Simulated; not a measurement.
# MgZr2O2: from a guess to a relaxed structure, part 4 of 4

The task: take a trial cell of MgZr2O2 to zero force and stress.

DFT PBE, scalar-relativistic, plane waves, PAW. The steps go on from the part before.

### 7 What came out

The summary covers parts 1 to 4. Changes of volume or cell count from the first structure of part 1.

| quantity | value |
| --- | --- |
| symmetry at the end (tolerance 0.05 Å) | space group P6/mmm (No. 191) |
| conventional cell | a = 3.547 Å, b = 3.547 Å, c = 9.026 Å, α = 90.00°, β = 90.00°, γ = 120.00° |
| volume | 19.67 Å³/atom |
| energy over the elements (uncorrected; H, N, O, F and Cl as molecules) | +0.34 eV/atom |
| gap on the mesh | none (metal) |

In words: The space group P6/mmm (No. 191) is kept, and the volume per atom grows by 26.1 % from the first guess. With a positive formation energy it can't be a ground state. No finished test with a distortion of lower symmetry is shown, so the end may be a saddle point. Other magnetic orders were not searched.

Run times: 5 of the runs behind this (inputs of 5 atoms) took 2.8 to 54 s of wall time each (median 11 s), on one thread of Arm Neoverse V1. The hosts were shared with other jobs. The program was a development build.
